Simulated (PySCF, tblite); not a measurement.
# C6H10AsNSi: geometry, infrared bands and NMR shifts

What infrared bands and NMR shifts should C6H10AsNSi (`C[AsH][SiH2]c1ccccn1`) show?

Programs: tblite 0.8.0 and PySCF 2.14.0, with density-fitted response routines of our own. Each step states its level of theory. These are calculated values for one molecule in the gas phase, unless marked as measured. Atoms are numbered from 0 throughout.

**1. Starting geometry**

19 atoms, charge 0, multiplicity 1; geometry from: force field or distance geometry start.

Bonds of the start (Å): C0–As1 1.96, As1–Si2 2.30, Si2–C3 1.85, C3–C4 1.39, C4–C5 1.39, C5–C6 1.39, C6–C7 1.40, C7–N8 1.36, N8–C3 1.37, C0–H9 1.12, C0–H10 1.10, C0–H11 1.11, As1–H12 1.55, Si2–H13 1.48, Si2–H14 1.46, C4–H15 1.08, C5–H16 1.08, C6–H17 1.08, C7–H18 1.09.

**2. Relaxing the molecule with GFN2-xTB**

Job settings and geometry (Å):

```
{"job": {"kind": "relax", "xc": "GFN2-xTB", "basis": "xTB"}, "charge": 0, "multiplicity": 1}
C      2.654000     1.030000     0.363600
As     2.763400    -0.900700     0.018000
Si     0.941400    -0.907600    -1.391700
C     -0.592500    -0.563200    -0.424600
C     -1.046800     0.738800    -0.224500
C     -2.188300     0.964400     0.543800
C     -2.845700    -0.110500     1.131500
C     -2.349900    -1.402200     0.941900
N     -1.241300    -1.608800     0.177800
H      1.752900     1.243300     0.998900
H      3.555400     1.367200     0.895500
H      2.557200     1.581600    -0.592800
H      3.769200    -0.708100    -1.143200
H      1.106000     0.140000    -2.418600
H      0.816900    -2.205700    -2.050200
H     -0.529100     1.578400    -0.670300
H     -2.547200     1.976300     0.698800
H     -3.729300     0.045100     1.741000
H     -2.856100    -2.249000     1.397700
```

Run with:

```console
$ OMP_NUM_THREADS=1 python probes_run.py task.json out
```

This one command runs all jobs of the session in turn.

What it wrote:

```text
step      E/eV     max force
  0    -678.29908    2.631
  1    -678.43590    0.929
  2    -678.46501    0.632
  3    -678.48813    0.280
  4    -678.49746    0.239
  5    -678.50832    0.209
  6    -678.51348    0.205
  7    -678.51822    0.167
  8    -678.52117    0.144
  9    -678.52363    0.107
 10    -678.52585    0.155
 11    -678.52783    0.140
 12    -678.52919    0.075
 13    -678.53005    0.079
 14    -678.53078    0.098
 15    -678.53167    0.128
 16    -678.53268    0.112
 17    -678.53363    0.084
 18    -678.53440    0.073
 19    -678.53510    0.080
 20    -678.53588    0.113
 21    -678.53677    0.108
 22    -678.53763    0.091
 23    -678.53828    0.075
 24    -678.53875    0.054
 25    -678.53914    0.046
 26    -678.53953    0.051
 27    -678.53994    0.049
 28    -678.54036    0.052
 29    -678.54078    0.060
 30    -678.54120    0.072
 31    -678.54161    0.064
 32    -678.54194    0.038
 33    -678.54215    0.030
 34    -678.54228    0.026
 35    -678.54239    0.028
 36    -678.54250    0.024
 37    -678.54262    0.026
 38    -678.54277    0.031
 39    -678.54295    0.038
 40    -678.54320    0.045
 41    -678.54349    0.037
 42    -678.54379    0.040
 43    -678.54406    0.041
 44    -678.54430    0.039
 45    -678.54458    0.042
 46    -678.54493    0.043
 47    -678.54530    0.043
 48    -678.54563    0.039
 49    -678.54590    0.045
 50    -678.54619    0.042
 51    -678.54656    0.053
 52    -678.54709    0.068
 53    -678.54776    0.073
 54    -678.54851    0.064
 55    -678.54933    0.073
 56    -678.55026    0.082
 57    -678.55140    0.107
 58    -678.55276    0.122
 59    -678.55417    0.103
 60    -678.55544    0.084
 61    -678.55650    0.109
 62    -678.55663    0.209
 63    -678.55960    0.135
 64    -678.56201    0.123
 65    -678.57306    0.190
 66    -678.57835    0.237
 67    -678.58293    0.211
 68    -678.58860    0.192
 69    -678.59231    0.140
 70    -678.59793    0.148
 71    -678.61265    0.330
 72    -678.62234    0.313
 73    -678.62937    0.393
 74    -678.63600    0.233
 75    -678.63739    0.397
 76    -678.64559    0.164
 77    -678.64945    0.122
 78    -678.65365    0.123
 79    -678.65863    0.136
 80    -678.66081    0.126
 81    -678.66681    0.133
 82    -678.67145    0.201
 83    -678.67640    0.218
 84    -678.68274    0.193
 85    -678.68994    0.163
 86    -678.69582    0.209
 87    -678.70170    0.226
 88    -678.70726    0.166
 89    -678.71123    0.220
 90    -678.71685    0.195
 91    -678.72244    0.198
 92    -678.73107    0.179
 93    -678.73586    0.143
 94    -678.74057    0.199
 95    -678.74341    0.162
 96    -678.74523    0.107
 97    -678.74741    0.093
 98    -678.74909    0.093
 99    -678.75114    0.095
100    -678.75255    0.073
101    -678.75339    0.056
102    -678.75396    0.053
103    -678.75450    0.047
104    -678.75508    0.048
105    -678.75578    0.059
106    -678.75653    0.061
107    -678.75717    0.058
108    -678.75765    0.056
109    -678.75806    0.046
110    -678.75850    0.041
111    -678.75892    0.046
112    -678.75922    0.033
113    -678.75941    0.030
114    -678.75958    0.031
115    -678.75978    0.032
116    -678.76002    0.042
117    -678.76034    0.044
118    -678.76077    0.054
119    -678.76134    0.069
120    -678.76189    0.057
121    -678.76221    0.038
122    -678.76237    0.032
123    -678.76249    0.031
124    -678.76266    0.038
125    -678.76290    0.041
126    -678.76311    0.036
127    -678.76329    0.034
128    -678.76346    0.027
129    -678.76362    0.026
130    -678.76377    0.029
131    -678.76389    0.023
132    -678.76400    0.022
133    -678.76410    0.028
134    -678.76422    0.030
135    -678.76434    0.030
136    -678.76448    0.026
137    -678.76463    0.030
138    -678.76480    0.038
139    -678.76499    0.041
140    -678.76525    0.037
141    -678.76560    0.040
142    -678.76603    0.040
143    -678.76647    0.039
144    -678.76681    0.049
145    -678.76702    0.050
146    -678.76721    0.035
147    -678.76739    0.024
148    -678.76754    0.023
149    -678.76759    0.017
150    -678.76763    0.015
151    -678.76766    0.016
152    -678.76769    0.013
153    -678.76771    0.009
```

Relaxation path: (not every step is listed)

| step | energy from step 0 (eV) | largest force (eV/Å) |
| --- | --- | --- |
| 0 | 0.0000 | 2.6311 |
| 1 | -0.1368 | 0.9293 |
| 2 | -0.1659 | 0.6324 |
| 3 | -0.1890 | 0.2805 |
| 4 | -0.1984 | 0.2393 |
| 5 | -0.2092 | 0.2089 |
| 6 | -0.2144 | 0.2055 |
| 7 | -0.2191 | 0.1666 |
| 8 | -0.2221 | 0.1445 |
| 22 | -0.2386 | 0.0911 |
| 36 | -0.2434 | 0.0237 |
| 50 | -0.2471 | 0.0424 |
| 64 | -0.2629 | 0.1233 |
| 78 | -0.3546 | 0.1230 |
| 92 | -0.4320 | 0.1785 |
| 106 | -0.4574 | 0.0609 |
| 120 | -0.4628 | 0.0569 |
| 134 | -0.4651 | 0.0298 |
| 148 | -0.4685 | 0.0228 |
| 149 | -0.4685 | 0.0175 |
| 150 | -0.4686 | 0.0152 |
| 151 | -0.4686 | 0.0156 |
| 152 | -0.4686 | 0.0131 |
| 153 | -0.4686 | 0.0095 |

Distances of close pairs at the start and the end, largest changes first:

| bond | before (Å) | after (Å) | change (Å) |
| --- | --- | --- | --- |
| Si2–C3 | 1.846 | 1.899 | +0.053 |
| C7–N8 | 1.362 | 1.321 | -0.042 |
| C3–N8 | 1.370 | 1.333 | -0.037 |
| C0–H9 | 1.123 | 1.089 | -0.034 |
| As1–H12 | 1.548 | 1.518 | -0.030 |
| C0–H11 | 1.108 | 1.089 | -0.019 |
| Si2–H14 | 1.461 | 1.472 | +0.011 |
| C6–C7 | 1.397 | 1.386 | -0.010 |

The next job starts from the end point, and lists it.

**3. Vibrational analysis with GFN2-xTB**

Job settings and geometry (Å):

```
{"job": {"kind": "ir", "xc": "GFN2-xTB", "basis": "xTB"}, "charge": 0, "multiplicity": 1}
C      2.782701     0.328797     0.842061
As     2.252204    -1.309003    -0.122268
Si     0.921375    -0.298118    -1.719825
C     -0.616333    -0.107157    -0.622068
C     -1.830839     0.469785    -0.965139
C     -2.839559     0.539970    -0.019058
C     -2.601730     0.026100     1.246254
C     -1.360962    -0.536707     1.502229
N     -0.400623    -0.599699     0.597832
H      1.937198     0.673060     1.435721
H      3.607251     0.109466     1.521543
H      3.091601     1.126810     0.168442
H      3.492882    -1.325632    -0.997421
H      1.257605     1.043705    -2.240016
H      0.544651    -1.087515    -2.904181
H     -1.973113     0.856718    -1.962725
H     -3.793763     0.987921    -0.258546
H     -3.357065     0.062784     2.016296
H     -1.123284    -0.952035     2.473408
```

What it wrote:

```text
mode    cm-1     km/mol
  1      37.0      0.62
  2      76.0      0.99
  3      88.4      1.26
  4     134.1      1.97
  5     144.9      0.57
  6     168.1      1.48
  7     217.6      4.00
  8     344.4      1.15
  9     367.8     11.88
 10     389.5      6.29
 11     401.1     19.02
 12     422.6     20.38
 13     559.3     21.68
 14     568.0     68.11
 15     600.8      0.99
 16     629.9    228.54
 17     665.5     52.13
 18     675.4     98.98
 19     705.9      4.35
 20     710.9    101.25
 21     750.0      3.46
 22     809.4    262.26
 23     820.7     14.73
 24     894.7    105.38
 25     895.7      1.63
 26     917.0      0.50
 27     936.7      0.04
 28    1003.4     11.44
 29    1092.4      3.16
 30    1118.8      9.19
 31    1163.9      4.81
 32    1172.3     15.62
 33    1242.9      2.27
 34    1280.1      4.81
 35    1305.4      1.71
 36    1403.8      4.25
 37    1428.5      9.17
 38    1460.6      0.29
 39    1467.5      2.34
 40    1555.8      8.23
 41    1576.9     24.27
 42    1817.2    865.52
 43    2121.0    371.79
 44    2169.0    313.90
 45    2972.2     47.19
 46    2982.1     21.03
 47    2995.6     27.26
 48    3051.1     28.59
 49    3065.5     29.46
 50    3086.2     48.04
 51    3091.1     49.15
```

The strongest bands and the atoms that carry them (share of the mass-weighted mode):

| cm⁻¹ | km/mol | atoms |
| --- | --- | --- |
| 630 | 228.5 | H12 37 %, H13 29 %, H14 23 % |
| 675 | 99.0 | H12 51 % |
| 711 | 101.2 | Si2 15 %, C7 15 %, C4 12 %, C6 12 % |
| 809 | 262.3 | H13 43 %, H14 39 % |
| 895 | 105.4 | H12 36 %, H9 27 %, C0 15 %, H11 12 % |
| 1817 | 865.5 | H12 99 % |
| 2121 | 371.8 | H13 94 % |
| 2169 | 313.9 | H14 95 % |

**4. Shielding tensors: PBE0/pcSseg-1**

The job, as its differences from that of step 3:

```diff
@@ -1,2 +1,2 @@
-{"job": {"kind": "ir", "xc": "GFN2-xTB", "basis": "xTB"}, "charge": 0, "multiplicity": 1}
+{"job": {"kind": "nmr", "xc": "PBE0", "basis": "pcSseg-1"}, "charge": 0, "multiplicity": 1}
 C      2.782701     0.328797     0.842061
```

Method: GIAO PBE0/pcSseg-1 NMR shielding, non-relativistic, gas phase.

What it wrote:

```text
coarse grid: 74664 points
cycle   1  E = -2813.6989140276  dE =  4.350e-01  |g| = 7.578e-01  |ddm| = 4.269e+00
cycle   2  E = -2813.6889776427  dE =  9.936e-03  |g| = 6.298e-01  |ddm| = 9.768e-01
cycle   3  E = -2813.7430293689  dE = -5.405e-02  |g| = 1.875e-01  |ddm| = 6.901e-01
cycle   4  E = -2813.7503114473  dE = -7.282e-03  |g| = 7.226e-02  |ddm| = 2.183e-01
cycle   5  E = -2813.7513665589  dE = -1.055e-03  |g| = 1.909e-02  |ddm| = 8.627e-02
cycle   6  E = -2813.7514699586  dE = -1.034e-04  |g| = 3.592e-03  |ddm| = 2.406e-02
cycle   7  E = -2813.7514728388  dE = -2.880e-06  |g| = 1.057e-03  |ddm| = 4.328e-03
final grid: 156960 points
cycle   8  E = -2813.7515430883  dE =  1.417e-07  |g| = 1.400e-03  |ddm| = 3.738e-03
cycle   9  E = -2813.7515424520  dE =  6.363e-07  |g| = 2.087e-03  |ddm| = 3.373e-03
cycle  10  E = -2813.7515435897  dE = -1.138e-06  |g| = 2.746e-04  |ddm| = 2.032e-03
cycle  11  E = -2813.7515436101  dE = -2.036e-08  |g| = 4.394e-05  |ddm| = 3.492e-04
cycle  12  E = -2813.7515436104  dE = -3.556e-10  |g| = 1.141e-05  |ddm| = 4.415e-05
converged SCF energy = -2813.7515436104

GIAO shielding tensors (ppm)
atom      isotropic    diamagn.    paramagn.     s11        s22        s33       span
  0 C      185.056     248.565     -63.509    174.779    184.293    196.095     21.316
  1 As    1818.735    2875.626   -1056.892   1664.189   1768.311   2023.704    359.515
  2 Si     381.577     881.708    -500.131    314.320    364.620    465.791    151.471
  3 C       19.967     256.255    -236.288    -84.061    -18.796    162.758    246.819
  4 C       50.284     256.569    -206.285    -69.481     48.151    172.183    241.664
  5 C       46.734     252.555    -205.821    -69.166     27.302    182.066    251.232
  6 C       58.845     258.987    -200.143    -54.541     52.816    178.259    232.800
  7 C       31.982     249.426    -217.444    -80.990     29.721    147.214    228.204
  8 N     -111.698     333.552    -445.250   -426.895   -193.640    285.443    712.338
  9 H       30.853      31.912      -1.058     24.292     30.679     37.588     13.296
 10 H       30.623      28.108       2.515     24.786     26.776     40.306     15.520
 11 H       30.335      29.793       0.543     23.779     28.221     39.006     15.227
 12 H       29.128      29.126       0.003     21.880     24.010     41.495     19.615
 13 H       26.638      30.033      -3.395     22.465     25.327     32.121      9.655
 14 H       26.501      29.193      -2.692     22.388     24.800     32.315      9.927
 15 H       23.839      32.138      -8.300     20.084     22.291     29.141      9.057
 16 H       23.819      29.327      -5.509     20.415     24.146     26.895      6.480
 17 H       24.337      29.851      -5.515     21.362     24.303     27.345      5.984
 18 H       22.703      31.142      -8.439     18.202     22.207     27.700      9.498
```

It took 65 s on 1 thread of Arm Neoverse V1, shared host; peak memory 1 GiB.

The references, computed at this level on geometries of the same kind, shield at (ppm): 1H TMS 31.72, 13C TMS 186.9, 29Si TMS 349.2, 15N NH3 267.7, 75As AsH3 1989. Their shielding less the atom's gives the shift. The references are single molecules in the gas phase, so shifts against H2O, NH3, PH3, H3PO4 or CFCl3 are not on the usual liquid scales and can be off by tens of ppm. Shifts against hydride references such as AlH4− lie on their own scale. Atoms listed in one row are averaged.

| atoms | environment | σ (ppm) | δ (ppm) |
| --- | --- | --- | --- |
| C3 | substituted aromatic carbon next to a ring nitrogen | 20.0 | 167.0 |
| C7 | aromatic CH next to a ring nitrogen | 32.0 | 154.9 |
| C5 | aromatic CH | 46.7 | 140.2 |
| C4 | aromatic CH | 50.3 | 136.6 |
| C6 | aromatic CH | 58.8 | 128.1 |
| C0 | methyl carbon bonded to As | 185.1 | 1.9 |
| H18 | hydrogen on an aromatic CH next to a ring nitrogen | 22.70 | 9.01 |
| H16 | hydrogen on an aromatic CH | 23.82 | 7.90 |
| H15 | hydrogen on an aromatic CH | 23.84 | 7.88 |
| H17 | hydrogen on an aromatic CH | 24.34 | 7.38 |
| H13, H14 | hydrogen on a silicon bonded to C, As | 26.57 | 5.15 |
| H12 | hydrogen on an arsenic bonded to C, Si | 29.13 | 2.59 |
| H9, H10, H11 | hydrogen on a methyl carbon bonded to As | 30.60 | 1.11 |
| As1 | arsenic bonded to C, Si, H | 1819 | 170 |
| Si2 | silicon bonded to C, As, 2 H | 381.6 | -32.4 |
| N8 | pyridine-type ring nitrogen | -111.7 | 379.4 |

The run also stored atomic charges by several schemes (e):

| atoms | Mulliken | IAO | Hirshfeld | ESP fit |
| --- | --- | --- | --- | --- |
| C0 | -0.42 | -0.60 | -0.17 | -0.14 |
| As1 | -0.21 | 0.17 | 0.08 | -0.24 |
| Si2 | 0.61 | 0.51 | 0.24 | 0.33 |
| C3 | -0.08 | -0.13 | -0.03 | 0.40 |
| C4 | -0.12 | -0.16 | -0.05 | -0.51 |
| C5 | 0.00 | -0.12 | -0.03 | 0.22 |
| C6 | -0.19 | -0.18 | -0.05 | -0.47 |
| C7 | 0.19 | -0.01 | 0.02 | 0.32 |
| N8 | -0.48 | -0.28 | -0.12 | -0.48 |

Mayer bond orders: C0–As1 1.02, As1–Si2 0.96, Si2–C3 0.83, C3–C4 1.37, C4–C5 1.44, C5–C6 1.42, C6–C7 1.40, C7–N8 1.48, N8–C3 1.40.

Ring of atoms C3, C4, C5, C6, C7, N8: NICS(0) -6.6, NICS(1) -11.1, NICS(1)zz -27.8 ppm (means of both faces).

**5. Results**

```
                                                              quantity                                         value
                             strongest single infrared mode (GFN2-xTB)                         1817 cm⁻¹, 866 km/mol
                                          zero-point energy (GFN2-xTB)                                 85.1 kcal/mol
                                13C shifts against TMS (PBE0/pcSseg-1)    167.0, 154.9, 140.2, 136.6, 128.1, 1.9 ppm
1H shifts against TMS (PBE0/pcSseg-1, means over atoms taken as alike)  9.01, 7.90, 7.88, 7.38, 5.15, 2.59, 1.11 ppm
                              75As shifts against AsH3 (PBE0/pcSseg-1)                                       170 ppm
                               29Si shifts against TMS (PBE0/pcSseg-1)                                     -32.4 ppm
                                15N shifts against NH3 (PBE0/pcSseg-1)                                     379.4 ppm
```

The optimisation took 153 steps and gained 0.469 eV; among the close pairs (by a distance rule), Si2–C3 changed most, from 1.846 to 1.899 Å. All 51 modes are real, so the xTB geometry is a minimum. The strongest single mode, at 1817 cm⁻¹, moves mainly H12. Unscaled tight-binding wavenumbers are off by several per cent, some by more. Its intensities can rank the bands wrongly. At PBE0/pcSseg-1: Shielding is most anisotropic at N8 (span 712 ppm, paramagnetic term -445 ppm). NICS(1)zz of -28 ppm above the planar ring from C3 marks a diatropic (aromatic) ring current. Spin-orbit coupling is left out, which matters for shieldings and couplings at and beside the heavy atoms.
